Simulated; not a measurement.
# Er3RuC: from a guess to a relaxed structure, part 4 of 4

The task: take a trial cell of Er3RuC to zero force and stress.

DFT PBE, scalar-relativistic, plane waves, PAW; 4f electrons in the core of a trivalent norm-conserving potential.

## 5. Final relaxation

The end of the coarse run is made exact in the group found at a tolerance of 0.06 Å and reduced to its primitive cell.

Contents of input.yaml:

```yaml
crystal:
  lattice:
    - [5.1379351942, 0.0, 0.0]
    - [0.0, 5.1379351942, 0.0]
    - [0.0, 0.0, 4.688168318]
  atoms:
    - { symbol: Er, position: [0.0, 0.5, 0.5] }
    - { symbol: Er, position: [0.5, 0.0, 0.5] }
    - { symbol: Er, position: [0.5, 0.5, 0.0] }
    - { symbol: Ru, position: [0.0, 0.0, 0.5] }
    - { symbol: C, position: [0.5, 0.5, 0.5] }
basis:
  ecutwfc: 770
kpoints:
  mp_grid: { grid: [8, 8, 8] }
hamiltonian:
  xc: pbe
  pseudopotentials:
    kind: paw
    paw: { Er: "pseudopotentials/pbe/nc/lanthanide_3plus/Er.nc.paw" }
scf:
  occupations: { method: gaussian, width: 0.1 }
output:
  forces: true
  stress: true
  eigenvalues: true
  write_density: true
  write_potential: true
  elf: true
  volumetric_format: npy
relax:
  adjacent_minimum: "off"
  f_tol: 0.01
  max_steps: 80
  cell: { stress_tol: 0.05 }
```

Launch:

```console
dft run input.yaml --threads 1 --pin off --max-ram 2560MiB --backend cpu --events-out ev --progress --plain --runs-dir out
```

Output:

```text
Warning: RAYON_NUM_THREADS=1 ignored (pool sized by the plan → 1); use --threads N
Er: read from a norm-conserving record beside PAW files; such a site has no one-centre terms, and under a hybrid no exact exchange with its core (scaled_semilocal), whatever hamiltonian.pseudopotentials.frozen_core_exchange says
Engine: dft, x86_64-unknown-linux-gnu
Pseudopotentials: kind: paw
Pseudopotential: Er, nc, valence charge 11, recommended cutoff 761.918815 eV (normal), <dir>
Pseudopotential: Ru, paw, valence charge 16, recommended cutoff 420 eV (normal), Ru.paw
Pseudopotential: C, paw, valence charge 4, recommended cutoff 420 eV (normal), C.paw
Functional definition: PBE
  parameter kappa = 0.804
  parameter beta = 0.06672455060314922
  exchange = pbe_x(kappa = kappa, mu = beta*pi^2/3)
  correlation = pbe_c(beta = beta)
Crystal: 5 atoms, lattice volume = 123.760 Å³
Basis set: ecut = 770 eV, 6025 PW (Γ), exchange–correlation on 96×96×90 points (8 copies of the dense FFT grid, shifted against one another)
Bands: 32, of which v1, the nominal top of the filled ones, is band 27 counted from 1 (26 counted from 0)
Symmetry: 16 space group operations
Space group: P4/mmm (ITA 123), of the structure as read, at distance tolerance 5.0e-5 Å
k-points: 75 of 512
Non-local potential: Er, projectors of the file, l = 0: 2, l = 1: 2, l = 2: 2, l = 3: 1
Non-local potential: Ru, projectors of the file, l = 0: 3, l = 1: 2, l = 2: 2, l = 3: 1
Non-local potential: C, projectors of the file, l = 0: 2, l = 1: 2, l = 2: 1
PAW form: soft (Blöchl's): semilocal exchange-correlation on the pseudo side does not see the compensation charge
PAW one-centre angular grid: Ru, 590 points (default); XC on 64 Gauss nodes
PAW one-centre angular grid: C, 110 points (default); XC on 64 Gauss nodes
Initial density: superposition of atomic densities (chi_scale 0.1, normalization cell, long waves kept (reshape's long-wave potential 0.00 eV rms))
Initial wavefunctions: pseudopotential atomic-orbital guess
Functional: x = pbe(κ = 0.804, μ = 0.2195149727645171), c = pbe(β = 0.06672455060314922)
SCF iter   1: F=—  HF=-9819.986576 eV  |F-HF|=—  |Δ(HF+E_count)|=         —  Δρ=1.59e-1  dr2=7.23e1  ethr=3.10e-3  ⟨swp⟩=6.1  Hψ=9237  notcnv=0
preconditioner: auto → Kerker (q_TF=auto, 2.369 Å⁻¹)  [metal: Δε(μ)=0.005 eV  Ē_g=4.446 eV  σ=0.100 eV  W_gap=0.03  n_scr=26 (ndim 8)  ℏωp=15.3 eV  f_vac=0.000  D(μ)=3.60/eV (n_scr^D=26)]
SCF iter   2: F=—  HF=-9813.830262 eV  |F-HF|=—  |Δ(HF+E_count)|=    6.16e0  Δρ=4.49e-2  dr2=6.25e0  ethr=3.10e-3  ⟨swp⟩=3.8  Hψ=6234  notcnv=0  defer=38
SCF iter   3: F=—  HF=-9813.047563 eV  |F-HF|=—  |Δ(HF+E_count)|=   7.83e-1  Δρ=1.51e-2  dr2=5.73e-1  ethr=3.10e-3  ⟨swp⟩=3.1  Hψ=4411  notcnv=0  defer=42
SCF iter   4: F=—  HF=-9812.901257 eV  |F-HF|=—  |Δ(HF+E_count)|=   1.46e-1  Δρ=4.45e-3  dr2=7.67e-2  ethr=1.08e-3  ⟨swp⟩=3.2  Hψ=3913  notcnv=0  defer=52
SCF iter   5: F=—  HF=-9812.881988 eV  |F-HF|=—  |Δ(HF+E_count)|=   1.93e-2  Δρ=1.81e-3  dr2=9.27e-3  ethr=1.45e-4  ⟨swp⟩=2.1  Hψ=3249  notcnv=0  defer=52
SCF iter   6: F=—  HF=-9812.880798 eV  |F-HF|=—  |Δ(HF+E_count)|=   1.19e-3  Δρ=7.72e-4  dr2=1.80e-3  ethr=1.75e-5  ⟨swp⟩=2.0  Hψ=3570  notcnv=0  defer=52
SCF iter   7: F=—  HF=-9812.880495 eV  |F-HF|=—  |Δ(HF+E_count)|=   3.03e-4  Δρ=2.98e-4  dr2=2.13e-4  ethr=3.39e-6  ⟨swp⟩=2.0  Hψ=3438  notcnv=0  defer=52
SCF iter   8: F=—  HF=-9812.880486 eV  |F-HF|=—  |Δ(HF+E_count)|=   8.90e-6  Δρ=8.63e-5  dr2=1.58e-5  ethr=4.03e-7  ⟨swp⟩=2.0  Hψ=3589  notcnv=0  defer=52
SCF iter   9: F=—  HF=-9812.880613 eV  |F-HF|=—  |Δ(HF+E_count)|=   1.27e-4  Δρ=2.81e-5  dr2=2.36e-6  ethr=2.99e-8  ⟨swp⟩=2.0  Hψ=3080  notcnv=0  defer=52
SCF iter  10: F=—  HF=-9812.880613 eV  |F-HF|=—  |Δ(HF+E_count)|=   1.45e-7  Δρ=9.27e-6  dr2=1.76e-7  ethr=4.46e-9  ⟨swp⟩=2.0  Hψ=3122  notcnv=0  defer=52
SCF iter  11: F=-9812.880613 eV  HF=-9812.880613 eV  |F-HF|=1.92e-9  |Δ(HF+E_count)|=  4.55e-11  Δρ=2.30e-6  dr2=9.22e-9  ethr=1.89e-10  ⟨swp⟩=17.4  Hψ=19946  notcnv=0
SCF 1 converged in 11 iterations: F = -9812.880613 eV  dr2 = 9.22e-9
relax step   1: F+E_penalty+E_count = -9812.88061328 eV  Δ(F+E_penalty+E_count) = +0.000e0 eV  max|allowed force component| = 1.972e-29 eV/Å  Δτ_max = 0.0000 Å  P = +0.388 GPa  Ω = 123.760 Å³  (11 SCF iters, dr2 threshold 1.00e-7 eV, accepted)
Crystal: 5 atoms, lattice volume = 124.832 Å³
Basis set: ecut = 770 eV, 6113 PW (Γ), exchange–correlation on 96×96×90 points (8 copies of the dense FFT grid, shifted against one another)
Initial density: handed on by an earlier stage of this run
Initial wavefunctions: those handed on with the density
iter 1 solved again at ethr=9.45e-6 eV; its pass at ethr=3.10e-3 eV (dr2=5.01e-3 eV) is discarded
SCF iter   1: F=—  HF=-9812.882458 eV  |F-HF|=—  |Δ(HF+E_count)|=         —  Δρ=1.30e-3  dr2=5.12e-3  ethr=9.45e-6  ⟨swp⟩=2.0  Hψ=14526  notcnv=0
preconditioner: auto → Kerker (q_TF=auto, 2.365 Å⁻¹)  [metal: Δε(μ)=0.019 eV  Ē_g=3.801 eV  σ=0.100 eV  W_gap=0.11  n_scr=26 (ndim 8)  ℏωp=15.2 eV  f_vac=0.000  D(μ)=3.03/eV (n_scr^D=18)]
SCF iter   2: F=—  HF=-9812.881941 eV  |F-HF|=—  |Δ(HF+E_count)|=   5.18e-4  Δρ=5.54e-4  dr2=1.04e-3  ethr=9.45e-6  ⟨swp⟩=1.6  Hψ=2469  notcnv=0
SCF iter   3: F=—  HF=-9812.881786 eV  |F-HF|=—  |Δ(HF+E_count)|=   1.55e-4  Δρ=1.39e-4  dr2=6.43e-5  ethr=1.96e-6  ⟨swp⟩=2.0  Hψ=2877  notcnv=0
SCF iter   4: F=—  HF=-9812.881896 eV  |F-HF|=—  |Δ(HF+E_count)|=   1.10e-4  Δρ=4.03e-5  dr2=6.24e-6  ethr=1.21e-7  ⟨swp⟩=2.0  Hψ=3174  notcnv=0
iter 5 did not close the SCF: its close was put off for the readings that it lacked (scf_convergence_deferred on its scf_iter line)
SCF iter   5: F=-9812.881894 eV  HF=-9812.881895 eV  |F-HF|=1.60e-7  |Δ(HF+E_count)|=   1.24e-6  Δρ=1.30e-5  dr2=4.93e-7  ethr=1.18e-8  ⟨swp⟩=2.1  Hψ=2978  notcnv=0
SCF iter   6: F=-9812.881895 eV  HF=-9812.881895 eV  |F-HF|=1.50e-9  |Δ(HF+E_count)|=   1.32e-8  Δρ=4.27e-6  dr2=4.47e-8  ethr=9.31e-10  ⟨swp⟩=9.8  Hψ=18866  notcnv=0
SCF 2 converged in 6 iterations: F = -9812.881895 eV  dr2 = 4.47e-8
relax step   2: F+E_penalty+E_count = -9812.88189452 eV  Δ(F+E_penalty+E_count) = -1.281e-3 eV  max|allowed force component| = 4.306e-28 eV/Å  Δτ_max = 0.0000 Å  P = -0.271 GPa  Ω = 124.832 Å³  energy of the carried Pulay correction = -4.468e-5 eV  (6 SCF iters, dr2 threshold 5.00e-7 eV, accepted)
Crystal: 5 atoms, lattice volume = 124.298 Å³
Basis set: ecut = 770 eV, 6081 PW (Γ), exchange–correlation on 96×96×90 points (8 copies of the dense FFT grid, shifted against one another)
iter 1 solved again at ethr=4.45e-6 eV; its pass at ethr=3.10e-3 eV (dr2=2.36e-3 eV) is discarded
SCF iter   1: F=—  HF=-9812.882461 eV  |F-HF|=—  |Δ(HF+E_count)|=         —  Δρ=8.54e-4  dr2=2.36e-3  ethr=4.45e-6  ⟨swp⟩=2.0  Hψ=11477  notcnv=0
preconditioner: auto → Kerker (q_TF=auto, 2.367 Å⁻¹)  [metal: Δε(μ)=0.028 eV  Ē_g=3.818 eV  σ=0.100 eV  W_gap=0.16  n_scr=26 (ndim 8)  ℏωp=15.3 eV  f_vac=0.000  D(μ)=2.99/eV (n_scr^D=18)]
SCF iter   2: F=—  HF=-9812.882265 eV  |F-HF|=—  |Δ(HF+E_count)|=   1.96e-4  Δρ=2.88e-4  dr2=3.54e-4  ethr=4.45e-6  ⟨swp⟩=1.3  Hψ=2436  notcnv=0
SCF iter   3: F=—  HF=-9812.882211 eV  |F-HF|=—  |Δ(HF+E_count)|=   5.38e-5  Δρ=8.67e-5  dr2=3.42e-5  ethr=6.67e-7  ⟨swp⟩=1.5  Hψ=2450  notcnv=0
SCF iter   4: F=—  HF=-9812.882330 eV  |F-HF|=—  |Δ(HF+E_count)|=   1.19e-4  Δρ=5.36e-5  dr2=6.07e-6  ethr=6.46e-8  ⟨swp⟩=2.0  Hψ=3111  notcnv=0
SCF iter   5: F=—  HF=-9812.882329 eV  |F-HF|=—  |Δ(HF+E_count)|=   1.03e-6  Δρ=1.14e-5  dr2=4.60e-7  ethr=1.15e-8  ⟨swp⟩=2.0  Hψ=3295  notcnv=0
SCF iter   6: F=-9812.882329 eV  HF=-9812.882329 eV  |F-HF|=1.93e-9  |Δ(HF+E_count)|=   9.77e-8  Δρ=3.40e-6  dr2=2.40e-8  ethr=4.25e-10  ⟨swp⟩=11.8  Hψ=19228  notcnv=0
SCF 3 converged in 6 iterations: F = -9812.882329 eV  dr2 = 2.40e-8
relax step   3: F+E_penalty+E_count = -9812.88232874 eV  Δ(F+E_penalty+E_count) = -4.342e-4 eV  max|allowed force component| = 1.483e-29 eV/Å  Δτ_max = 0.0000 Å  P = +0.019 GPa  Ω = 124.298 Å³  energy of the carried Pulay correction = -2.320e-5 eV  (6 SCF iters, dr2 threshold 2.25e-7 eV, accepted)
Crystal: 5 atoms, lattice volume = 124.341 Å³
iter 1 solved again at ethr=6.85e-8 eV; its pass at ethr=3.10e-3 eV (dr2=3.63e-5 eV) is discarded
SCF iter   1: F=—  HF=-9812.882212 eV  |F-HF|=—  |Δ(HF+E_count)|=         —  Δρ=1.05e-4  dr2=3.52e-5  ethr=6.85e-8  ⟨swp⟩=2.1  Hψ=12495  notcnv=0
preconditioner: auto → Kerker (q_TF=auto, 2.367 Å⁻¹)  [metal: Δε(μ)=0.025 eV  Ē_g=3.816 eV  σ=0.100 eV  W_gap=0.14  n_scr=26 (ndim 8)  ℏωp=15.3 eV  f_vac=0.000  D(μ)=2.99/eV (n_scr^D=18)]
SCF iter   2: F=—  HF=-9812.882215 eV  |F-HF|=—  |Δ(HF+E_count)|=   3.78e-6  Δρ=3.36e-5  dr2=4.86e-6  ethr=6.64e-8  ⟨swp⟩=1.2  Hψ=2418  notcnv=0
SCF iter   3: F=—  HF=-9812.882336 eV  |F-HF|=—  |Δ(HF+E_count)|=   1.20e-4  Δρ=1.10e-5  dr2=4.81e-7  ethr=9.16e-9  ⟨swp⟩=2.0  Hψ=3035  notcnv=0
SCF iter   4: F=—  HF=-9812.882336 eV  |F-HF|=—  |Δ(HF+E_count)|=   6.05e-8  Δρ=4.53e-6  dr2=2.85e-8  ethr=9.08e-10  ⟨swp⟩=2.0  Hψ=3031  notcnv=0
iter 5 did not close the SCF: its close was put off for the readings that it lacked (scf_convergence_deferred on its scf_iter line)
SCF iter   5: F=-9812.882336 eV  HF=-9812.882336 eV  |F-HF|=2.45e-9  |Δ(HF+E_count)|=   5.21e-9  Δρ=1.33e-6  dr2=4.19e-9  ethr=5.37e-11  ⟨swp⟩=2.0  Hψ=3804  notcnv=0
SCF iter   6: F=-9812.882336 eV  HF=-9812.882336 eV  |F-HF|=3.27e-10  |Δ(HF+E_count)|=  8.35e-10  Δρ=4.24e-7  dr2=6.22e-10  ethr=7.91e-12  ⟨swp⟩=6.7  Hψ=14444  notcnv=0
SCF 4 converged in 6 iterations: F = -9812.882336 eV  dr2 = 6.22e-10
relax step   4: F+E_penalty+E_count = -9812.88233551 eV  Δ(F+E_penalty+E_count) = -6.769e-6 eV  max|allowed force component| = 5.680e-30 eV/Å  Δτ_max = 0.0000 Å  P = -0.000 GPa  Ω = 124.341 Å³  energy of the carried Pulay correction = -2.482e-5 eV  (6 SCF iters, dr2 threshold 6.48e-9 eV, accepted)
Initial wavefunctions: pseudopotential atomic-orbital guess (no wavefunctions were taken with the density)
iter 1 solved again at ethr=2.12e-7 eV; its pass at ethr=3.10e-3 eV (dr2=1.12e-4 eV) is discarded
SCF iter   1: F=—  HF=-9812.882220 eV  |F-HF|=—  |Δ(HF+E_count)|=         —  Δρ=3.34e-5  dr2=1.85e-8  ethr=2.12e-7  ⟨swp⟩=3.9  Hψ=17151  notcnv=0
eigensolver tolerance schedule: the retry pair's looser diagonalisation over-reported the residual by 6077.12 of it (diagonalisation noise at 0.71 of the residual, at the tolerance the schedule requests for it); recorded, not acted on — ethr = c·dr2/N_el stays at c = 1.0e-1
preconditioner: auto → Kerker (q_TF=auto, 2.367 Å⁻¹)  [metal: Δε(μ)=0.026 eV  Ē_g=3.816 eV  σ=0.100 eV  W_gap=0.14  n_scr=26 (ndim 8)  ℏωp=15.3 eV  f_vac=0.000  D(μ)=2.99/eV (n_scr^D=18)]
SCF iter   2: F=—  HF=-9812.882359 eV  |F-HF|=—  |Δ(HF+E_count)|=   1.39e-4  Δρ=1.68e-5  dr2=5.02e-9  ethr=3.48e-11  ⟨swp⟩=4.2  Hψ=6148  notcnv=0
SCF iter   3: F=—  HF=-9812.882363 eV  |F-HF|=—  |Δ(HF+E_count)|=   4.35e-6  Δρ=1.81e-6  dr2=4.58e-10  ethr=9.47e-12  ⟨swp⟩=2.0  Hψ=3046  notcnv=0
SCF iter   4: F=—  HF=-9812.882363 eV  |F-HF|=—  |Δ(HF+E_count)|=   4.72e-8  Δρ=2.32e-7  dr2=9.35e-11  ethr=1.00e-12  ⟨swp⟩=2.0  Hψ=3348  notcnv=0
iter 5 did not close the SCF: its close was put off for the readings that it lacked (scf_convergence_deferred on its scf_iter line)
SCF iter   5: F=-9812.882363 eV  HF=-9812.882363 eV  |F-HF|=1.82e-12  |Δ(HF+E_count)|=  2.00e-11  Δρ=7.30e-8  dr2=1.96e-11  ethr=1.00e-12  ⟨swp⟩=1.1  Hψ=2411  notcnv=0
iter 6 did not close the SCF: its close was put off for the readings that it lacked (scf_convergence_deferred on its scf_iter line)
SCF iter   6: F=-9812.882363 eV  HF=-9812.882363 eV  |F-HF|=3.64e-12  |Δ(HF+E_count)|=  7.28e-12  Δρ=6.06e-8  dr2=6.25e-12  ethr=1.00e-12  ⟨swp⟩=1.0  Hψ=2400  notcnv=0
iter 7 did not close the SCF: its close was put off for the readings that it lacked (scf_convergence_deferred on its scf_iter line)
SCF iter   7: F=-9812.882363 eV  HF=-9812.882363 eV  |F-HF|=3.64e-12  |Δ(HF+E_count)|=  1.82e-12  Δρ=4.35e-8  dr2=2.00e-12  ethr=1.00e-12  ⟨swp⟩=1.0  Hψ=2400  notcnv=0
iter 8 did not close the SCF: its close was put off for the readings that it lacked (scf_convergence_deferred on its scf_iter line)
SCF iter   8: F=-9812.882363 eV  HF=-9812.882363 eV  |F-HF|=3.64e-12  |Δ(HF+E_count)|=    0.00e0  Δρ=1.31e-8  dr2=1.46e-13  ethr=1.00e-12  ⟨swp⟩=1.0  Hψ=2400  notcnv=0
SCF iter   9: F=-9812.882363 eV  HF=-9812.882363 eV  |F-HF|=3.64e-12  |Δ(HF+E_count)|=  3.64e-12  Δρ=6.25e-9  dr2=4.77e-14  ethr=1.00e-12  ⟨swp⟩=4.1  Hψ=9183  notcnv=0
SCF 5 converged in 9 iterations: F = -9812.882363 eV  dr2 = 4.77e-14
relax step   5: F+E_penalty+E_count = -9812.88236348 eV  Δ(F+E_penalty+E_count) = -2.796e-5 eV  max|allowed force component| = 2.682e-30 eV/Å  Δτ_max = 0.0000 Å  P = +0.000 GPa  Ω = 124.341 Å³  stress off target by 4.17e-3 GPa  SCF on the basis re-selected at this cell (its energy is not comparable with the rows above)  (9 SCF iters)
basis re-selected at this cell: Δ(F+E_penalty+E_count) = -2.796e-5 eV, ΔP = +0.001 GPa vs the last step (what re-selecting the basis moved, of the pressure what is left beyond the Pulay correction that the steps carried, after the strain that the cell walked since its last selection, with what the two solves' SCF thresholds leave and, on support functions, any second-order correction that the steps lacked; it is no measure of the basis error at this ecutwfc). This SCF's stress stands 4.17e-3 GPa from its target on what of the cell is left free (relax.cell.stress_tol is 5.00e-2 GPa) and its largest allowed force component is 2.68e-30 eV/Å (relax.f_tol is 1.00e-2 eV/Å): within both
SCF converged after 9 iterations
Free energy (F): -9812.882363 eV
Harris-Foulkes:  -9812.882363 eV  (|F-HF|=3.64e-12)
Internal energy: -9812.867392 eV  (E = F + TS)
E sigma→0 (E₀):  -9812.874878 eV
Entropy (-TS):   -0.014972 eV (-2.994 meV/atom)
Fermi energy:    9.897277 eV
--- Per-component energies (eV) ---
  E_band       = -659.266508
  E_kinetic    = 1521.549168
  E_local      = -4592.013467  (includes V_loc(G=0)·N_el)
  E_nonlocal   = 358.010771
  E_hartree    = 1603.024653
  E_xc         = -1178.942525
  E_vxc        = -920.929022  (∫ρ·V_xc dr)
  E_paw        = -3562.100045  (= ΣΔE_a)
  E_vpaw       = -231.933309  (= ΣTr[D̂ρ^β])
  E_aug_tail   = 0.000048  (compensation charges beyond the density's cutoff)
  E_ewald      = -3962.395995
  E_smearing   = -0.014972  (= −TS)
  E_closure    = -0.000000  (closes the sum)
  Σ components = -9812.882363   (vs F -9812.882363, Δ=0.00e0)
--- Forces (eV/Å), atoms counted from 1 ---
  atom   1  Er     0.00000000     0.00000000     0.00000000
  atom   2  Er     0.00000000     0.00000000     0.00000000
  atom   3  Er     0.00000000     0.00000000     0.00000000
  atom   4  Ru    -0.00000000     0.00000000     0.00000000
  atom   5  C      0.00000000    -0.00000000     0.00000000
  max |Σ_I F_I| component: 2.37e-30 eV/Å
--- Stress (GPa, compression-positive) ---
       -0.001624       0.000000       0.000000
        0.000000      -0.001624       0.000000
        0.000000       0.000000       0.004175
  P = ⅓ Tr σ = 0.0003 GPa (0.003 kbar)
--- Band table (eV; the first three rows and the last of 75) ---
  k-point 0: bands = ["-61.4642", "-41.0094", "-40.3046", "-40.2898", "-31.6419", "-31.6419", "-31.5246", "-15.0360", "-15.0360", "-14.7504", "-14.2962", "-14.2449", "-14.2258", "-14.2258", "-14.0196", "-14.0196", "-0.0020", "6.0753", "6.9624", "7.2784", "7.7500", "8.0502", "8.0502", "9.2127", "9.2612", "9.2612", "10.0108", "10.6777", "10.6920", "10.6920", "12.2324", "13.7750"]
  k-point 1: bands = ["-61.4642", "-41.0093", "-40.3047", "-40.2898", "-31.6419", "-31.6419", "-31.5246", "-15.0311", "-15.0311", "-14.7443", "-14.2984", "-14.2599", "-14.2283", "-14.2283", "-14.0224", "-14.0224", "0.1199", "6.1867", "6.9778", "7.2820", "7.7426", "8.0140", "8.0140", "9.0767", "9.0767", "9.3662", "9.5024", "10.7333", "10.9334", "10.9334", "12.2385", "13.8588"]
  k-point 2: bands = ["-61.4642", "-41.0090", "-40.3049", "-40.2898", "-31.6419", "-31.6419", "-31.5248", "-15.0190", "-15.0190", "-14.7279", "-14.3035", "-14.2977", "-14.2348", "-14.2348", "-14.0291", "-14.0291", "0.4429", "6.4789", "7.0159", "7.2897", "7.6284", "7.9329", "7.9329", "8.6430", "8.7572", "8.7572", "9.8020", "10.6068", "11.3892", "11.3892", "12.2553", "13.2058"]
  k-point 74: bands = ["-61.4639", "-41.0085", "-40.3054", "-40.3054", "-31.6122", "-31.6122", "-31.5250", "-15.0474", "-15.0474", "-14.8681", "-14.4231", "-14.2880", "-14.2880", "-14.2175", "-14.0837", "-13.9576", "2.0170", "6.3397", "6.3397", "6.3425", "8.6190", "8.6190", "8.6333", "8.7341", "9.5029", "9.6135", "10.5682", "10.8085", "11.3085", "11.3085", "11.3836", "12.0608"]
--- Relaxed structure (4 steps of the walk, 4 accepted, 1 SCFs on fresh bases) ---
  F+E_penalty+E_count = -9812.88236348 eV   max|allowed force component| = 2.682e-30 eV/Å   (the final SCF, on the basis selected at the relaxed cell)
  cell:  # Å, volume = 124.3408 Å³
    - [5.155691614619699, 1.9856481452773397e-34, 0.0]
    - [1.9856481452773397e-34, 5.155691614619699, 0.0]
    - [0.0, 0.0, 4.677781877526771]
  atoms:
    - { symbol: Er, position: [-7.303119590717361e-36, 0.5, 0.49999999999999994] }
    - { symbol: Er, position: [0.5, -8.465130317235655e-39, 0.49999999999999994] }
    - { symbol: Er, position: [0.5, 0.5, 0.0] }
    - { symbol: Ru, position: [-2.8163717352755477e-37, -2.8300989736278248e-37, 0.49999999999999994] }
    - { symbol: C, position: [0.5, 0.5, 0.49999999999999994] }
```

Wall time 1.8 min (1 thread of Intel Xeon 6975P-C (Granite Rapids), shared host); peak memory 0.83 GiB.

Relaxation path:

| step | energy from step 1 (eV/cell) | largest force component (eV/Å) | pressure (GPa) | volume (Å³) |
| --- | --- | --- | --- | --- |
| 1 | 0.0000 | 0.0000 | 0.39 | 123.76 |
| 2 | -0.0013 | 0.0000 | -0.27 | 124.83 |
| 3 | -0.0017 | 0.0000 | 0.02 | 124.30 |
| 4 | -0.0017 | 0.0000 | 0.00 | 124.34 |
| 5 | -0.0018 | 0.0000 | 0.00 | 124.34 |

Step 1 is the start. Step 5 repeats the geometry before it on a plane-wave basis chosen anew for that cell, so its energy need not be comparable with the rows above.

|  | before | after | change |
| --- | --- | --- | --- |
| a (Å) | 5.138 | 5.156 | +0.3 % |
| b (Å) | 5.138 | 5.156 | +0.3 % |
| c (Å) | 4.688 | 4.678 | -0.2 % |
| volume (Å³/atom) | 24.75 | 24.87 | +0.5 % |
| shortest distance (Å) | 2.344 | 2.339 | -0.2 % |
| space group (0.01 Å) | P4/mmm | P4/mmm | same |

The run keeps the 16 symmetry operations of the start, so it could not have lowered the symmetry.

Density in a lattice plane of the grid's cell (edges 5.16 and 5.16 Å, at 0.500 of the third edge), which holds Er and Ru and C.

Ten even steps from '0' (0.14 e/Å³) to '9' (10.17 e/Å³):
```
986310000222122200001368
653100000122222100000135
211000000001110000000011
000000000000000000000000
000000000000000000000000
000000000000000000000000
110000000000000000000001
222100000001110000000122
122200000011111000000222
012210000011111000001221
122200000011111000000222
222100000001110000000122
110000000000000000000001
000000000000000000000000
000000000000000000000000
000000000000000000000000
211000000001110000000011
653100000122222100000135
986310000222122200001368
997410001221012210001479
```
Columns run along the first of these edges and rows up along the second, over one cell in 24 and 20 even steps from the bottom left corner. Atoms in the plane (fractional): Er at (1.00, 0.50), Er at (0.50, 1.00), Ru at (1.00, 1.00), C at (0.50, 0.50).

ELF in the same plane.

Values, 12 rows by 12 columns:
```
0.62 0.62 0.41 0.24 0.47 0.83 0.69 0.83 0.47 0.24 0.41 0.62
0.51 0.41 0.31 0.23 0.13 0.47 0.67 0.47 0.13 0.23 0.31 0.41
0.25 0.24 0.23 0.21 0.18 0.19 0.20 0.19 0.18 0.21 0.23 0.24
0.64 0.47 0.13 0.18 0.52 0.70 0.74 0.70 0.52 0.18 0.13 0.47
0.66 0.83 0.47 0.19 0.70 0.74 0.54 0.74 0.70 0.19 0.47 0.83
0.01 0.69 0.67 0.20 0.74 0.54 0.02 0.54 0.74 0.20 0.67 0.69
0.66 0.83 0.47 0.19 0.70 0.74 0.54 0.74 0.70 0.19 0.47 0.83
0.64 0.47 0.13 0.18 0.52 0.70 0.74 0.70 0.52 0.18 0.13 0.47
0.25 0.24 0.23 0.21 0.18 0.19 0.20 0.19 0.18 0.21 0.23 0.24
0.51 0.41 0.31 0.23 0.13 0.47 0.67 0.47 0.13 0.23 0.31 0.41
0.62 0.62 0.41 0.24 0.47 0.83 0.69 0.83 0.47 0.24 0.41 0.62
0.15 0.62 0.51 0.25 0.64 0.66 0.01 0.66 0.64 0.25 0.51 0.62
```
Columns run along the first of these edges and rows up along the second, over one cell in 12 and 12 even steps from the bottom left corner. Atoms in the plane (fractional): Er at (1.00, 0.50), Er at (0.50, 1.00), Ru at (1.00, 1.00), C at (0.50, 0.50).

Both are smooth fields of the valence electrons: close to the nuclei they are not physical.

Maxima of ELF outside the ion cores: 0.82 beside C, off the lines to its neighbours, 0.8 Å from C; 0.61 between the atoms, 2.3 Å from Er.

## 6. Summary of results

This closing draws on all 4 parts. Changes of volume or cell count from the first structure of part 1.

| quantity | value |
| --- | --- |
| symmetry at the end (tolerance 0.05 Å) | space group P4/mmm (No. 123) |
| conventional cell | a = 5.156 Å, b = 5.156 Å, c = 4.678 Å, α = 90.00°, β = 90.00°, γ = 90.00° |
| volume | 24.87 Å³/atom |
| energy over the elements | +0.39 eV/atom |
| gap on the mesh | none (metal) |

In words: The space group P4/mmm (No. 123) is kept, and the volume per atom grows by 20.0 % from the first guess. With a positive formation energy it can't be a ground state. No finished test with a distortion of lower symmetry is shown, so the end may be a saddle point. The runs treat Er without spin-orbit coupling. The lanthanide's 4f electrons sit in the core of its potential, so it is trivalent by construction and shows no f bands or moments. Other magnetic orders were not searched.
